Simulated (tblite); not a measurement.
# C16H16NS2: the cost of one run

Computed with tblite 0.8.0 and PySCF 2.14.0 and routines of our own; the level stands in each step. Atoms count from 0.

### 1 The system as given

35 atoms, charge 1, multiplicity 1; geometry from: force field, distance geometry or constructed start.

### 2 Optimising the geometry with GFN2-xTB

Job settings and geometry (Å):

```
{"job": {"kind": "relax", "xc": "GFN2-xTB", "basis": "xTB"}, "charge": 1, "multiplicity": 1}
C     -5.237400     0.662800    -1.519300
C     -3.914000     0.320100    -0.913900
C     -2.834600     1.115300    -1.060600
C     -1.540900     0.810900    -0.482600
C     -0.447400     1.390700    -1.004900
C      0.872100     1.137900    -0.568100
S      1.838400     2.378600     0.123200
C      3.150700     1.298400     0.409500
C      4.389700     1.552600     1.011500
C      5.292200     0.498200     1.129500
C      4.977100    -0.773300     0.655800
C      3.739100    -1.026800     0.053400
C      2.812800     0.031700    -0.067400
N      1.550700    -0.002300    -0.641400
C      1.014100    -1.207000    -1.261700
C     -1.503400    -0.028800     0.727100
C     -2.472400    -0.910600     1.017600
C     -2.434200    -1.734300     2.278600
S     -3.835500    -1.199600    -0.038000
H     -5.206200     1.616300    -2.058100
H     -5.558000    -0.104400    -2.226400
H     -6.010200     0.758500    -0.741400
H     -2.935900     2.042200    -1.627400
H     -0.556300     2.080400    -1.843700
H      4.641600     2.547900     1.383800
H      6.258500     0.674800     1.597200
H      5.707200    -1.575100     0.762900
H      3.530200    -2.030600    -0.296000
H      0.682600    -1.900300    -0.482300
H      1.794800    -1.692300    -1.860800
H      0.188900    -0.993200    -1.938400
H     -0.692400     0.116400     1.429900
H     -1.548900    -1.507300     2.883100
H     -2.407200    -2.802200     2.050100
H     -3.312600    -1.525800     2.895300
```

On the command line:

```console
$ OMP_NUM_THREADS=1 python large_run.py task.json out
```

The driver reads the jobs from task.json and runs them one after another.

Q: Estimate the wall time and peak memory of this first job on 1 thread of Intel Xeon Platinum 8259CL at 2.50GHz, shared host.

About 7.1 s, with a peak of 0.19 GiB.
